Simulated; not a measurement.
# Nb: one candidate of a structure search

Computed with an electronic-structure code (DFT PBE, scalar-relativistic, plane waves, PAW, unless a step's input says otherwise).

## 1. Starting point

It takes space group Pmmm (No. 47, orthorhombic). Conventional cell: a = 2.401 Å, b = 3.439 Å, c = 14.000 Å, α = 90.00°, β = 90.00°, γ = 90.00°. Nb (site symmetry mmm) is surrounded by 2 Nb at 2.40 Å.

Structure file:

```
Nb
1.0
     2.40106    0.00000    0.00000
     0.00000    3.43852    0.00000
     0.00000    0.00000   14.00000
Nb
1
Direct
  0.00000 0.50000 0.50000
```

The cell is invented: random sheet by layer group and Wyckoff sites. Lengths come from tabulated atomic sizes and are only a guess.

It is a sheet, periodic along a and b, with vacuum along c; volumes and pressures of the box carry no meaning, and space groups named for it are those of the box.

## 2. A first look at the guess

Contents of input.yaml:

```yaml
crystal:
  lattice:
    - [2.401064, 0.0, 0.0]
    - [0.0, 3.438519, 0.0]
    - [0.0, 0.0, 14.0]
  atoms:
    - { symbol: Nb, position: [0.0, 0.5, 0.5] }
  periodic: [true, true, false]
basis:
  ecutwfc: 420
kpoints:
  mp_grid: { grid: [8, 6, 1] }
hamiltonian:
  xc: pbe
scf:
  occupations: { method: gaussian, width: 0.1 }
  lower_state_search: "off"
output:
  forces: true
  stress: true
  eigenvalues: true
```

The run is started by

```
> dft run input.yaml --threads 1 --pin off --max-ram 2048MiB --backend cpu --events-out ev --progress --plain --runs-dir out
```

Q: Estimate wall time and peak memory on 1 thread of Arm Neoverse V1, shared host.

About 2.7 s, with a peak of 0.36 GiB.
